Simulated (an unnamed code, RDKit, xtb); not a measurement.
# Solving CH2B2ClF2, step by step

Given the formula CH2B2ClF2 (odd number of electrons) and nothing else, which arrangement of the atoms is the most stable in the gas at 298.15 K, and what are its properties?

The funnel: GFN2-xTB relaxations, single points with a density functional, relaxations at PBE0-D3(BJ)/def2-SVP, harmonic vibrations, and a last energy at a higher level. All values are calculated.

5 further runs of the same task are left out: 5 set aside as unsound or not needed.

**1. Candidates**

A program enumerates the bonding patterns with one Lewis structure each (two rings at most, one unusual centre or charged pair), with their diastereomers. O–O, O–halogen and N–halogen bonds and N–N–N chains are not drawn. That gives 65 candidates.

c005 F[BH-](F)[CH+][B]Cl; c012 FC(F)B[B]Cl; c013 BB(Cl)[C](F)F; c014 [BH+][B-](F)(F)[CH]Cl; c067 [CH2][B@-](F)(Cl)[B+]F; c069 F[CH]BB(F)Cl; c074 FB[B][C@H](F)Cl; c113 FB[C](Cl)BF; c125 F[BH2-][B+][C](F)Cl; c136 [BH+][B@H-](F)[C](F)Cl; c137 FB(F)B[CH]Cl; c144 F[B+][BH2-][C](F)Cl; c151 [BH]B(Cl)C(F)F; c156 F[B]CB(F)Cl; c173 B[C](Cl)B(F)F; c177 FBB(Cl)[CH]F; c185 F[B]B(Cl)CF; c186 F[C](F)[BH2-][B+]Cl; c205 F[B][C+](F)[BH2-]Cl; c209 B[C@](F)(Cl)[B]F; c238 [CH2][B+][B-](F)(F)Cl; c277 FB(F)C[B]Cl; c286 F[CH][B@H-](F)[B+]Cl; c334 F[B][CH+][B@H-](F)Cl; c338 FB(F)[CH]BCl; c347 F[CH]B(F)BCl; c355 BB(F)[C](F)Cl; c362 B[C](F)B(F)Cl; c384 [BH][CH+][B-](F)(F)Cl; c388 [BH]BC(F)(F)Cl; c405 F[B][C+](Cl)[BH2-]F; c417 FCB(F)[B]Cl; c425 [BH]B(F)[C@H](F)Cl; c435 F[C](F)BBCl; c437 F[BH-](F)[B+][CH]Cl; c458 [CH2]B(Cl)B(F)F; c487 [BH+][B@-](F)(Cl)[CH]F; c500 F[B]C(Cl)BF; c533 F[CH][B+][B@H-](F)Cl; c539 [CH2][B-](F)(F)[B+]Cl; and 25 more.

Candidates are built by distance geometry, with a force field where one applies, in up to four conformers (letters a to d). 10 starts with atoms placed at random are added, to find patterns that the rules miss.

**2. First filter: tight binding**

All 198 starts are relaxed the same way. One of them, c599c (enumerated, embedded by distance geometry and UFF), in full:

start.xyz reads:

```xyz
8
c599c
C      0.217037    -0.715524     1.218022
B      1.117022     0.403418     0.415563
B     -0.584349    -1.490769     0.083793
Cl     1.347646    -1.961371     2.124227
F     -0.729262    -0.243456     2.137323
F     -1.715273    -1.618522     0.052179
H      2.110524     0.830486     1.346897
H      0.008689    -2.219861    -0.891541
```

On the command line:

```
xtb start.xyz --gfn 2 --opt --uhf 1
```

Log (excerpt; [...] marks lines left out):

```text
* xtb version 6.7.1
[...]
          :  # basis functions                  32          :
[...]
          :  # electrons                        33          :
[...]
          :  Hamiltonian                  GFN2-xTB          :
[...]
          :  net charge                          0          :
          :  unpaired electrons                  1          :
[...]
   *** convergence criteria satisfied after 16 iterations ***
[...]
   *** GEOMETRY OPTIMIZATION CONVERGED AFTER 47 ITERATIONS ***
[...]
   *** convergence criteria satisfied after 3 iterations ***
[...]
         ::                     SUMMARY                     ::
         :::::::::::::::::::::::::::::::::::::::::::::::::::::
         :: total energy             -19.658981164710 Eh    ::
         :: gradient norm              0.000176994555 Eh/a0 ::
         :: HOMO-LUMO gap              3.505168950220 eV    ::
         ::.................................................::
         :: SCC energy               -19.747163140009 Eh    ::
         :: -> isotropic ES            0.061217722673 Eh    ::
         :: -> anisotropic ES          0.002071237676 Eh    ::
         :: -> anisotropic XC         -0.006818208965 Eh    ::
         :: -> dispersion             -0.004289576641 Eh    ::
         :: repulsion energy           0.088181975298 Eh    ::
         :: add. restraining           0.000000000000 Eh    ::
         :: total charge              -0.000000000000 e     ::
         :::::::::::::::::::::::::::::::::::::::::::::::::::::
[...]
        17        1.0000           -0.4039434             -10.9919 (HOMO)
        18                         -0.2751308              -7.4867 (LUMO)
[...]
          | TOTAL ENERGY              -19.658981164710 Eh   |
          | GRADIENT NORM               0.000176994555 Eh/α |
          | HOMO-LUMO GAP               3.505168950220 eV   |
           -------------------------------------------------
[...]
```

**3. Distinct minima at GFN2-xTB**

198 of the 198 relaxations converged; 96 ended on a minimum already found. 102 distinct structures remain, the lowest 22 here:

```
label   start                 SMILES after     spin  energy (kcal/mol)           note
c338c   drawn                 FB(F)[CH]BCl  doublet                0.0               
c338a   drawn                 FB(F)[CH]BCl  doublet                0.5               
c984c   drawn                 FB[CH]B(F)Cl  doublet                3.6               
c984a   drawn                 FB[CH]B(F)Cl  doublet                4.0               
c277b   drawn                  FB(F)C[B]Cl  doublet               13.1               
c539b   drawn                  FB(F)C[B]Cl  doublet               13.6  bonds changed
c113c   drawn                  FB[C](Cl)BF  doublet               14.0               
c113b   drawn                  FB[C](Cl)BF  doublet               14.7               
c458b   drawn              [CH2]B(Cl)B(F)F  doublet               16.3               
c173c   drawn                B[C](Cl)B(F)F  doublet               16.7               
c539a   drawn  [F][B]1([F])[CH2][B]1[Cl] ‡  doublet               17.7  bonds changed
c156c   drawn                  F[B]CB(F)Cl  doublet               19.5               
 c122  random                  F[B]CB(F)Cl  doublet               19.6               
c972b   drawn              [CH2]B(F)B(F)Cl  doublet               22.6               
c067a   drawn              [CH2]B(F)B(F)Cl  doublet               22.7  bonds changed
c005a   drawn          F[BH-](F)[CH+][B]Cl  doublet               25.8               
c899c   drawn                  FB[C](F)BCl  doublet               27.6               
c899b   drawn                  FB[C](F)BCl  doublet               28.6               
c941b   drawn                 FB(F)B[CH]Cl  doublet               28.8  bonds changed
c014a   drawn                 FB(F)B[CH]Cl  doublet               29.0  bonds changed
c334b   drawn         F[B][CH+][B@H-](F)Cl  doublet               29.0               
c137a   drawn                 FB(F)B[CH]Cl  doublet               29.5
```

‡ marks the bonded skeleton alone, with all bonds drawn single: no Lewis structure was assigned that passes a check against the bond lengths.

GFN2-xTB has no spin polarisation, so it can't rank spin states and is rough for open shells.

**4. Single points on the low minima**

A choice of the minima (the low ones first, few conformers of a pattern, up to a cap) and the lowest that fell apart get a single point at r2SCAN-D4/def2-SVP on the tight-binding geometry, and one at HF/STO-3G for comparison. Within 40 kcal/mol but not screened, among others: c899c, c899b, c941b, c014a, c334b, c137a, c500c, c334c, c384b, c747b and 8 more. The first, c338c:

input.yaml reads:

```yaml
crystal:
  periodic: [false, false, false]
  atoms:
    - {symbol: C, position_ang: [-0.813766, -0.874387, 2.709495]}
    - {symbol: B, position_ang: [-1.270810, -1.679226, 3.935890]}
    - {symbol: B, position_ang: [0.563679, -0.955582, 2.070314]}
    - {symbol: Cl, position_ang: [0.806074, -0.223797, 0.544399]}
    - {symbol: F, position_ang: [-2.491876, -1.594957, 4.438078]}
    - {symbol: F, position_ang: [-0.483896, -2.522215, 4.583175]}
    - {symbol: H, position_ang: [-1.554429, -0.207973, 2.283722]}
    - {symbol: H, position_ang: [1.466053, -1.504597, 2.575230]}
basis:
  gaussian: {orbitals: def2-SVP}
magnetization: {spin_polarized: true, initial_magnetization: 1}
hamiltonian: {xc: r2scan, dispersion: d4}
scf: {lower_state_search: "off"}
output: {orbitals: {seedname: orbitals}}
```

On the command line:

```
dft run input.yaml --threads 2 --pin off --max-ram 4350MiB --events-out events.jsonl --progress --plain --runs-dir runs
```

Log (excerpt; [...] marks lines left out):

```text
Warning: RAYON_NUM_THREADS=2 ignored (pool sized by the plan → 2); use --threads N
Functional definition: r2SCAN
  name "r2SCAN"
[...]
1073 factors; their error is unknown
[...]
mean field -20367.15265560 eV, -748.4790547414 hartree, gradient 3.0e-6 eV, S^2 0.753801; 0 other end points of the search recorded, 0 dependent functions left out
reference -20367.15266549 eV, -748.4790551050 hartree; 27, 26 occupied and 71, 72 virtual orbitals, 1073 factors
Total energy: -20367.19276457 eV, -748.4805287188 hartree
Checks for a lower state left out: stability, starts, cluster_reference, orbital_swaps, neighbouring_geometries, increment
```

It took 2 s on 2 threads of Intel Xeon Platinum 8488C (Sapphire Rapids), shared host.

Relative energies in kcal/mol, each column from its lowest structure that stays in one piece:

```
label                       SMILES     spin  GFN2-xTB  HF/STO-3G  r2SCAN-D4/def2-SVP
c338c                 FB(F)[CH]BCl  doublet       0.0        1.2                 0.0
c338a                 FB(F)[CH]BCl  doublet       0.5        2.2                 0.5
c984c                 FB[CH]B(F)Cl  doublet       3.6        0.0                 2.7
c984a                 FB[CH]B(F)Cl  doublet       4.0        1.2                 3.3
c277b                  FB(F)C[B]Cl  doublet      13.1       20.6                 6.7
c539b                  FB(F)C[B]Cl  doublet      13.6       21.7                 7.4
 c122                  F[B]CB(F)Cl  doublet      19.6       17.1                 9.0
c156c                  F[B]CB(F)Cl  doublet      19.5       17.6                 9.1
c458b              [CH2]B(Cl)B(F)F  doublet      16.3       15.8                10.2
c067a              [CH2]B(F)B(F)Cl  doublet      22.7       17.6                15.9
c972b              [CH2]B(F)B(F)Cl  doublet      22.6       19.6                15.9
c539a  [F][B]1([F])[CH2][B]1[Cl] ‡  doublet      17.7       54.3                16.5
c173c                B[C](Cl)B(F)F  doublet      16.7       35.3                34.3
c113b                  FB[C](Cl)BF  doublet      14.7       33.5                35.0
c113c                  FB[C](Cl)BF  doublet      14.0       34.6                36.5
c005a          F[BH-](F)[CH+][B]Cl  doublet      25.8      115.8                50.5
c991c                FBF.[BH][C]Cl  doublet      51.0      128.3                92.5
```

‡ marks the bonded skeleton alone, with all bonds drawn single: no Lewis structure was assigned that passes a check against the bond lengths.

Measured from c338c, GFN2-xTB misplaces c005a by 25 kcal/mol against r2SCAN-D4/def2-SVP, so minima dropped on its energies alone could hide the lowest isomer.

**5. A second chance for lost patterns**

Some ordinary bonding patterns rearranged or fell apart under GFN2-xTB. Their starts are relaxed at r2SCAN-D4/def2-SVP instead (label ending in r). The first, c151ar:

input.yaml reads:

```yaml
crystal:
  periodic: [false, false, false]
  atoms:
    - symbol: C
      position_ang: [0.268201, 0.451661, 0.567447]
    - symbol: B
      position_ang: [1.663053, -0.624892, 2.774130]
    - symbol: B
      position_ang: [1.574919, 0.307264, 1.325537]
    - symbol: Cl
      position_ang: [3.185271, 1.056818, 0.668809]
    - symbol: F
      position_ang: [-0.229274, -0.785731, 0.167019]
    - symbol: F
      position_ang: [-0.653306, 1.127030, 1.397310]
    - symbol: H
      position_ang: [2.711114, -0.767476, 3.357538]
    - symbol: H
      position_ang: [0.385505, 1.088996, -0.321057]
basis:
  gaussian: {orbitals: def2-SVP}
relax: {f_tol: 0.01}
hamiltonian: {xc: r2scan, dispersion: d4}
magnetization: {spin_polarized: true, initial_magnetization: 1}
output: {orbitals: {seedname: orbitals}}
```

On the command line:

```
dft run input.yaml --threads 2 --pin off --max-ram 4350MiB --events-out events.jsonl --progress --plain --runs-dir runs
```

Log (excerpt; [...] marks lines left out):

```text
Warning: RAYON_NUM_THREADS=2 ignored (pool sized by the plan → 2); use --threads N
[...]
[... 2 set-up lines as earlier in the session ...]
[...]
1073 factors; their error is unknown
[...]
mean field -20360.87731707 eV, -748.2484403041 hartree, gradient 2.9e-7 eV, S^2 0.755788; 3 other end points of the search recorded, 0 dependent functions left out
[...]
reference -20360.87732655 eV, -748.2484406525 hartree; 27, 26 occupied and 71, 72 virtual orbitals, 1073 factors
[...]
Atom 3 at     3.176099     0.374931     0.020061 Å, force     0.000683     0.000678    -0.000491 eV/Å
Atom 4 at    -0.001684    -0.372283    -0.372655 Å, force    -0.000479     0.000937    -0.000736 eV/Å
Atom 5 at    -0.541890     0.250295     1.683737 Å, force     0.001738     0.003392    -0.001348 eV/Å
Atom 6 at     2.016743    -0.451652     3.851436 Å, force    -0.000062     0.001366    -0.002864 eV/Å
Atom 7 at     0.145699     1.516118     0.277260 Å, force    -0.002764     0.002983     0.000331 eV/Å
Dipole moment:     0.198387     0.160942     0.346829 e Å
```

Run time: 88 s. Hardware: 2 threads of Intel Xeon Platinum 8488C (Sapphire Rapids), shared host.

Energies at r2SCAN-D4/def2-SVP after that relaxation, from the lowest structure of the screen (which was not relaxed at this level):

| label | SMILES | spin | energy (kcal/mol) |
| --- | --- | --- | --- |
| c151ar | [BH]B(Cl)C(F)F | doublet | 112.7 |
| c659ar | [BH][C@H](F)B(F)Cl | doublet | 71.7 |

**6. Refinement at PBE0-D3(BJ)/def2-SVP**

6 candidates are relaxed at PBE0-D3(BJ)/def2-SVP (chosen among the lowest in one piece). The first, c338c:

input.yaml reads:

```yaml
crystal:
  periodic: [false, false, false]
  atoms:
    - symbol: C
      position_ang: [-0.813766, -0.874387, 2.709495]
    - symbol: B
      position_ang: [-1.270810, -1.679226, 3.935890]
    - symbol: B
      position_ang: [0.563679, -0.955582, 2.070314]
    - symbol: Cl
      position_ang: [0.806074, -0.223797, 0.544399]
    - symbol: F
      position_ang: [-2.491876, -1.594957, 4.438078]
    - symbol: F
      position_ang: [-0.483896, -2.522215, 4.583175]
    - symbol: H
      position_ang: [-1.554429, -0.207973, 2.283722]
    - symbol: H
      position_ang: [1.466053, -1.504597, 2.575230]
basis:
  gaussian:
    orbitals: def2-SVP
magnetization:
  spin_polarized: true
  initial_magnetization: 1
hamiltonian:
  xc: pbe0
  dispersion: d3bj
relax:
  f_tol: 0.003
```

On the command line:

```
dft run input.yaml --threads 2 --pin off --max-ram 4350MiB --events-out events.jsonl --progress --plain --runs-dir runs
```

Log (excerpt; [...] marks lines left out):

```text
Warning: RAYON_NUM_THREADS=2 ignored (pool sized by the plan → 2); use --threads N
[...]
Functional definition: PBE0
  name "PBE0"
[...]
1057 factors; integrals over basis functions are off by at most 2.8e-4 eV
[...]
mean field -20359.31818563 eV, -748.1911432804 hartree, gradient 3.5e-5 eV, S^2 0.752827; 0 other end points of the search recorded, 0 dependent functions left out
[...]
Atom 3 at     0.894786    -0.067745     0.601051 Å, force    -0.000134    -0.001144     0.001478 eV/Å
Atom 4 at    -2.493746    -1.569792     4.471640 Å, force     0.000082    -0.000071    -0.000520 eV/Å
Atom 5 at    -0.428500    -2.450816     4.621151 Å, force     0.000765    -0.001091     0.000648 eV/Å
Atom 6 at    -1.615840    -0.277124     2.208339 Å, force     0.000051    -0.000737     0.000728 eV/Å
Atom 7 at     1.443865    -1.640978     2.517029 Å, force     0.000097    -0.000184    -0.000288 eV/Å
Dipole moment:    -0.085746     0.108478    -0.106476 e Å
```

Wall time 47 s (2 threads of Intel Xeon Platinum 8488C (Sapphire Rapids), shared host).

Energy change by step (eV): 0.0000, -0.0536, -0.0467, -0.0664, -0.0669, -0.0674, -0.0675, -0.0676, -0.0678, -0.0680, -0.0680, -0.0681, -0.0681, -0.0678, -0.0681, -0.0681, -0.0681.

After the run. Bond lengths: C1–B2 1.554 Å, C1–B3 1.542 Å, B3–Cl4 1.753 Å, B2–F5 1.321 Å, B2–F6 1.319 Å, C1–H7 1.097 Å, B3–H8 1.203 Å. Angles: C1–B2–F5 121.5°, C1–B2–F6 121.6°, F5–B2–F6 116.9°, B2–C1–B3 124.1°, C1–B3–Cl4 119.6°, B2–C1–H7 117.2°, B3–C1–H7 118.7°, C1–B3–H8 123.2°, Cl4–B3–H8 117.2°.

**7. After refinement**

| label | spin | r2SCAN-D4/def2-SVP (kcal/mol) | PBE0-D3(BJ)/def2-SVP, relaxed (kcal/mol) | time | note |
| --- | --- | --- | --- | --- | --- |
| c338c | doublet | 0.0 | 0.0 | 47 s |  |
| c338a | doublet | 0.5 | 0.7 | 30 s |  |
| c984c | doublet | 2.7 | 3.3 | 45 s |  |
| c984a | doublet | 3.3 | 4.0 | 47 s |  |
| c277b | doublet | 6.7 | 6.2 | 68 s |  |
| c539b | doublet | 7.4 | 6.2 | 2.1 min | same minimum as c277b |

c338c: Bond lengths: C1–B2 1.554 Å, C1–B3 1.542 Å, B3–Cl4 1.753 Å, B2–F5 1.321 Å, B2–F6 1.319 Å, C1–H7 1.097 Å, B3–H8 1.203 Å. Angles: C1–B2–F5 121.5°, C1–B2–F6 121.6°, F5–B2–F6 116.9°, B2–C1–B3 124.1°, C1–B3–Cl4 119.6°, B2–C1–H7 117.2°, B3–C1–H7 118.7°, C1–B3–H8 123.2°, Cl4–B3–H8 117.2°.

c338a: Bond lengths: C1–B2 1.553 Å, C1–B3 1.537 Å, B3–Cl4 1.751 Å, B2–F5 1.318 Å, B2–F6 1.322 Å, C1–H7 1.099 Å, B3–H8 1.206 Å. Angles: C1–B2–F5 122.4°, C1–B2–F6 120.8°, F5–B2–F6 116.9°, B2–C1–B3 127.5°, C1–B3–Cl4 120.7°, B2–C1–H7 115.8°, B3–C1–H7 116.7°, C1–B3–H8 122.3°, Cl4–B3–H8 116.9°.

c984c: Bond lengths: C1–B2 1.554 Å, C1–B3 1.547 Å, B3–Cl4 1.758 Å, B2–F5 1.325 Å, B3–F6 1.320 Å, B2–H7 1.208 Å, C1–H8 1.097 Å. Angles: C1–B2–F5 118.7°, B2–C1–B3 124.3°, C1–B3–Cl4 121.7°, C1–B3–F6 121.0°, Cl4–B3–F6 117.2°, C1–B2–H7 123.8°, F5–B2–H7 117.5°, B2–C1–H8 117.9°, B3–C1–H8 117.8°.

c984a: Bond lengths: C1–B2 1.551 Å, C1–B3 1.546 Å, B3–Cl4 1.755 Å, B2–F5 1.322 Å, B3–F6 1.322 Å, B2–H7 1.211 Å, C1–H8 1.099 Å. Angles: C1–B2–F5 120.4°, B2–C1–B3 127.7°, C1–B3–Cl4 122.3°, C1–B3–F6 120.5°, Cl4–B3–F6 117.2°, C1–B2–H7 122.4°, F5–B2–H7 117.3°, B2–C1–H8 116.8°, B3–C1–H8 115.4°.

**8. Vibrations and thermal terms**

The lowest few in one piece go on as finalists (c277b drops out). Harmonic vibrations at PBE0-D3(BJ)/def2-SVP test each finalist and give the zero-point energy and the thermal terms. The first, c338c:

input.yaml reads:

```yaml
crystal:
  periodic: [false, false, false]
  atoms:
    - {symbol: C, position_ang: [-0.855209, -0.905813, 2.688408]}
    - {symbol: B, position_ang: [-1.274009, -1.670885, 3.974811]}
    - {symbol: B, position_ang: [0.549681, -0.979581, 2.057875]}
    - {symbol: Cl, position_ang: [0.894786, -0.067745, 0.601051]}
    - {symbol: F, position_ang: [-2.493746, -1.569792, 4.471640]}
    - {symbol: F, position_ang: [-0.428500, -2.450816, 4.621151]}
    - {symbol: H, position_ang: [-1.615840, -0.277124, 2.208339]}
    - {symbol: H, position_ang: [1.443865, -1.640978, 2.517029]}
basis:
  gaussian:
    orbitals: def2-SVP
magnetization:
  spin_polarized: true
  initial_magnetization: 1
hamiltonian:
  xc: pbe0
  dispersion: d3bj
scf:
  lower_state_search: "off"
phonons: {}
```

On the command line:

```
dft run input.yaml --threads 2 --pin off --max-ram 4350MiB --events-out events.jsonl --progress --plain --runs-dir runs
```

Log (excerpt; [...] marks lines left out):

```text
Warning: RAYON_NUM_THREADS=2 ignored (pool sized by the plan → 2); use --threads N
[... 2 set-up lines as earlier in the session ...]
[...]
1057 factors; integrals over basis functions are off by at most 2.4e-4 eV
[...]
mean field -20359.38741430 eV, -748.1936873870 hartree, gradient 2.8e-6 eV, S^2 0.752799; 0 other end points of the search recorded, 0 dependent functions left out
[...]
Atom 6 at    -1.615840    -0.277124     2.208339 Å, force     0.000058    -0.000740     0.000726 eV/Å
Atom 7 at     1.443865    -1.640978     2.517029 Å, force     0.000110    -0.000198    -0.000275 eV/Å
Dipole moment:    -0.085744     0.108478    -0.106476 e Å
Vibrations: 29.46 49.61 117.11 256.13 384.66 499.55 528.73 671.51 822.30 827.38 839.82 1044.41 1072.32 1261.66 1394.76 1455.93 2677.94 3185.45 cm⁻¹, zero-point energy 1.061226 eV
Checks for a lower state left out: stability, starts, cluster_reference, orbital_swaps, neighbouring_geometries, increment
```

Run time: 75 s. Hardware: 2 threads of Intel Xeon Platinum 8488C (Sapphire Rapids), shared host.

**9. Zero-point energy and free-energy terms**

At 298.15 K and 1 atm, ideal gas, rigid rotor and harmonic oscillator:

```
label        SMILES     spin  point group  lowest mode (cm⁻¹)  zero-point (kcal/mol)  G − E (kcal/mol)
c338c  FB(F)[CH]BCl  doublet           Cs                  29                   24.5               3.1
c338a  FB(F)[CH]BCl  doublet           C1                  29                   24.4               2.9
c984c  FB[CH]B(F)Cl  doublet           Cs                  31                   24.4               3.0
c984a  FB[CH]B(F)Cl  doublet           C1                  32                   24.3               2.7
```

Chiral structures get −RT ln 2 for their mirror image.

**10. The final energy**

Single points at CCSD(T)/def2-SVP + MP2/def2-TZVPP - MP2/def2-SVP on the refined geometries decide the order.

c338c, CCSD(T)/def2-SVP:

Changes to input.yaml since step 8:

```diff
@@ -1 +1,3 @@
+basis:
+  gaussian: {orbitals: def2-SVP}
 crystal:
@@ -11,13 +13,4 @@
     - {symbol: H, position_ang: [1.443865, -1.640978, 2.517029]}
-basis:
-  gaussian:
-    orbitals: def2-SVP
-magnetization:
-  spin_polarized: true
-  initial_magnetization: 1
-hamiltonian:
-  xc: pbe0
-  dispersion: d3bj
-scf:
-  lower_state_search: "off"
-phonons: {}
+magnetization: {spin_polarized: true, initial_magnetization: 1}
+correlation: {method: ccsd_t, frozen_orbitals: {H: 0, B: 1, C: 1, Cl: 5, F: 1}}
+scf: {omitted_lower_state_checks: [cluster_reference]}
```

On the command line:

```
dft run input.yaml --threads 2 --pin off --max-ram 4350MiB --events-out events.jsonl --progress --plain --runs-dir runs
```

Log (excerpt; [...] marks lines left out):

```text
Warning: RAYON_NUM_THREADS=2 ignored (pool sized by the plan → 2); use --threads N
Functional definition: HF
  name "HF"
[...]
949 factors; integrals over basis functions are off by at most 8.8e-4 eV
[...]
mean field -20314.89052662 eV, -746.5584569258 hartree, gradient 2.4e-6 eV, S^2 0.756240; 0 other end points of the search recorded, 0 dependent functions left out
10 core orbitals not correlated: weight in the atoms' cores, before any rotation towards them, 1.000 or more for the frozen orbitals, at most 0.000 for the correlated occupied ones
reference -20314.89052662 eV, -746.5584569258 hartree; 17, 16 occupied and 71, 72 virtual orbitals, 949 factors
second order -20.71067312 eV of doubles, -0.00000000 eV of singles
cycle   1  -21.29765265 eV  change   -5.9e-1 eV  update   1.1e-1
[...]
cycle  10  -21.87356980 eV  change    2.0e-5 eV  update   3.6e-5
perturbative correction -0.48576729 eV, -0.0178516187 hartree
Total energy: -20337.24986371 eV, -747.3801474083 hartree
Checks for a lower state left out: cluster_reference
```

Run time: 19 s. Hardware: 2 threads of Intel Xeon Platinum 8488C (Sapphire Rapids), shared host; peak memory 0.89 GiB.

[end of part 1 of 2]
